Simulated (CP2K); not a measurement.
# GaSi2H5O (SMILES [O]1[SiH2][SiH2][GaH]1) at GFN0-xTB

Aim: the energy change on altering one bond length of GaSi2H5O at GFN0-xTB, from 2 runs. 

Program for the calculation: CP2K 2026.2.

4 further runs of the same task are left out: 1 that didn't finish, 3 set aside as unsound or not needed.

## 1. The molecule

The species is GaSi2H5O (9 atoms), meant as a singlet with charge 0. As SMILES, `[O]1[SiH2][SiH2][GaH]1`. Geometry: a GFN2-xTB relaxation, a rough one for these elements and not checked as a minimum.

Bond lengths: O1–Si2 1.588 Å, Si2–Si3 2.379 Å, O1–Ga4 1.976 Å, Si3–Ga4 2.472 Å, Si2–H5 1.463 Å, Si2–H6 1.464 Å, Si3–H7 1.483 Å, Si3–H8 1.483 Å, Ga4–H9 1.673 Å. Some angles: O1–Si2–Si3 94.0°, Si2–O1–Ga4 109.6°, Si2–Si3–Ga4 74.0°, O1–Ga4–Si3 82.3°, O1–Si2–H5 112.3°, O1–Si2–H6 112.6°, Si3–Si2–H5 111.4°, Si3–Si2–H6 111.5°, Si2–Si3–H7 127.4°, Si2–Si3–H8 127.1°.

## 2. The energy at GFN0-xTB

File gas.inp:

```
&GLOBAL
  PROJECT_NAME gas
  RUN_TYPE ENERGY
  PRINT_LEVEL MEDIUM
&END GLOBAL

&FORCE_EVAL
  METHOD QUICKSTEP
  &DFT
    &QS
      METHOD XTB
      EPS_DEFAULT 1.0E-10
      &XTB
        GFN_TYPE 0
        CHECK_ATOMIC_CHARGES F
      &END XTB
    &END QS
    &POISSON
      PERIODIC NONE
      POISSON_SOLVER ANALYTIC
    &END POISSON
    &SCF
      SCF_GUESS ATOMIC
      EPS_SCF 1.0E-06
      MAX_SCF 150
      ADDED_MOS 8
      &DIAGONALIZATION
        ALGORITHM STANDARD
      &END DIAGONALIZATION
      &MIXING
        METHOD DIRECT_P_MIXING
        ALPHA 0.4
      &END MIXING
      &SMEAR ON
        METHOD FERMI_DIRAC
        ELECTRONIC_TEMPERATURE [K] 300
      &END SMEAR
    &END SCF
    &PRINT
      &MOMENTS
        PERIODIC F
        REFERENCE COM
        MAX_MOMENT 1
      &END MOMENTS
      &MO ON
        ENERGIES T
        OCCUPATION_NUMBERS T
        NDIGITS 6
        &EACH
          QS_SCF 0
        &END EACH
        ADD_LAST NUMERIC
      &END MO
      &HIRSHFELD OFF
      &END HIRSHFELD
    &END PRINT
  &END DFT
  &SUBSYS
    &CELL
      ABC 16.6 16.4 15.6
      PERIODIC NONE
    &END CELL
    &COORD
      O     -0.995230     1.223890    -0.123520
      Si     0.467440     1.104740    -0.729220
      Si     0.826930    -1.083160     0.133940
      Ga    -1.443450    -0.429970     0.860110
      H      0.465590     1.107110    -2.192040
      H      1.397870     2.072250    -0.145410
      H      1.580820    -1.458210     1.355030
      H      0.691610    -2.366510    -0.597430
      H     -2.991590    -0.170140     1.438560
    &END COORD
    &TOPOLOGY
      &CENTER_COORDINATES
      &END CENTER_COORDINATES
    &END TOPOLOGY
  &END SUBSYS
&END FORCE_EVAL
```

On the command line:

```console
$ OMP_NUM_THREADS=1 cp2k.psmp -i gas.inp > gas.out 2>&1
```

Output:

```text
CP2K| version string:                                       CP2K version 2026.2
[...]
 GLOBAL| Method name                                                        CP2K
[...]
 GLOBAL| Run type                                                         ENERGY
[...]
                             - Atoms:                                          9
[...]
                             - Spherical basis functions:                     41
[...]
 Number of electrons:                                                         22
[...]
  Fermi energy:                                                -0.31377160665733
[...]
 TB_DIPOLE| Moment [Debye]          4.65212947      -5.65670177       0.56954647
 TB_DIPOLE| Derivative [a.u.]       0.00000000       0.00000000       0.00000000
[...]
 ENERGY| Total FORCE_EVAL ( QS ) energy [hartree]            -10.884367953009374
[...]
```

Wall time 0.42 s (1 thread of Arm Neoverse N1, shared host); peak memory 0.14 GiB.

## 3. The distorted shape, same level

File job.inp:

```
&GLOBAL
  PROJECT job
  RUN_TYPE ENERGY
  PRINT_LEVEL MEDIUM
&END GLOBAL

&FORCE_EVAL
  METHOD QS
  &DFT
    &QS
      METHOD XTB
      EPS_DEFAULT 1.0E-10
      &XTB
        GFN_TYPE 0
        CHECK_ATOMIC_CHARGES F
      &END XTB
    &END QS
    &POISSON
      PERIODIC NONE
      POISSON_SOLVER ANALYTIC
    &END POISSON
    &SCF
      SCF_GUESS ATOMIC
      EPS_SCF 1.0E-06
      MAX_SCF 150
      ADDED_MOS 8
      &DIAGONALIZATION
        ALGORITHM STANDARD
      &END DIAGONALIZATION
      &MIXING
        METHOD DIRECT_P_MIXING
        ALPHA 0.4
      &END MIXING
      &SMEAR ON
        METHOD FERMI_DIRAC
        ELECTRONIC_TEMPERATURE [K] 300
      &END SMEAR
    &END SCF
    &PRINT
      &MOMENTS
        PERIODIC F
        REFERENCE COM
        MAX_MOMENT 1
      &END MOMENTS
      &MO ON
        ENERGIES T
        OCCUPATION_NUMBERS T
        NDIGITS 6
        &EACH
          QS_SCF 0
        &END EACH
        ADD_LAST NUMERIC
      &END MO
      &HIRSHFELD OFF
      &END HIRSHFELD
    &END PRINT
  &END DFT
  &SUBSYS
    &CELL
      ABC 16.6 16.4 16.5
      PERIODIC NONE
    &END CELL
    &COORD
      O     -0.994120     1.222468     0.754155
      Si     0.468550     1.103318     0.148455
      Si     0.828040    -1.084582     1.011615
      Ga    -1.442340    -0.431392     1.737785
      H      0.465590     1.107110    -2.192040
      H      1.398980     2.070828     0.732265
      H      1.581930    -1.459632     2.232705
      H      0.692720    -2.367932     0.280245
      H     -2.990480    -0.171562     2.316235
    &END COORD
    &TOPOLOGY
      &CENTER_COORDINATES
      &END CENTER_COORDINATES
    &END TOPOLOGY
  &END SUBSYS
&END FORCE_EVAL
```

On the command line:

```console
$ OMP_NUM_THREADS=1 cp2k.psmp -i job.inp > job.out 2>&1
```

Output:

```text
CP2K| version string:                                       CP2K version 2026.2
[...]
 GLOBAL| Method name                                                        CP2K
[...]
 GLOBAL| Run type                                                         ENERGY
[...]
                             - Atoms:                                          9
[...]
                             - Spherical basis functions:                     41
[...]
 Number of electrons:                                                         22
[...]
  Fermi energy:                                                -0.32835295400772
[...]
 TB_DIPOLE| Moment [Debye]          4.58720712      -6.68315029       6.93541902
 TB_DIPOLE| Derivative [a.u.]       0.00000000       0.00000000       0.00000000
[...]
 ENERGY| Total FORCE_EVAL ( QS ) energy [hartree]            -10.837570522155389
[...]
```

Wall time 0.43 s (1 thread of Arm Neoverse N1, shared host); peak memory 0.14 GiB.

## 4. Summary of results

At GFN0-xTB:

| quantity | value |
| --- | --- |
| first shape: total energy | -10.88437 Eh |
| first shape: dipole moment (from atomic charges alone) | 7.35 D |
| first shape: HOMO energy | -9.69 eV |
| first shape: LUMO energy | -7.64 eV |
| first shape: HOMO–LUMO gap | 2.04 eV |
| first shape: dispersion energy | -8.35 kJ/mol |
| distorted shape: total energy | -10.83757 Eh |
| distorted shape: dipole moment (from atomic charges alone) | 10.67 D |
| distorted shape: HOMO energy | -9.77 eV |
| distorted shape: LUMO energy | -8.10 eV |
| distorted shape: HOMO–LUMO gap | 1.66 eV |
| distorted shape: dispersion energy | -8.77 kJ/mol |
| energy change with the Si2–H5 bond stretched from 1.463 to 2.340 Å | 1.273 eV |

**Reading.** With the Si2–H5 bond stretched from 1.463 to 2.340 Å the energy rises by 1.27 eV (29 kcal/mol). The first shape isn't relaxed at this level, so the change isn't measured from a minimum. The dipole (first shape) comes from point charges on the atoms alone, without atomic dipoles, so it is partial. The dipole (distorted shape) comes from point charges on the atoms alone, without atomic dipoles, so it is partial.
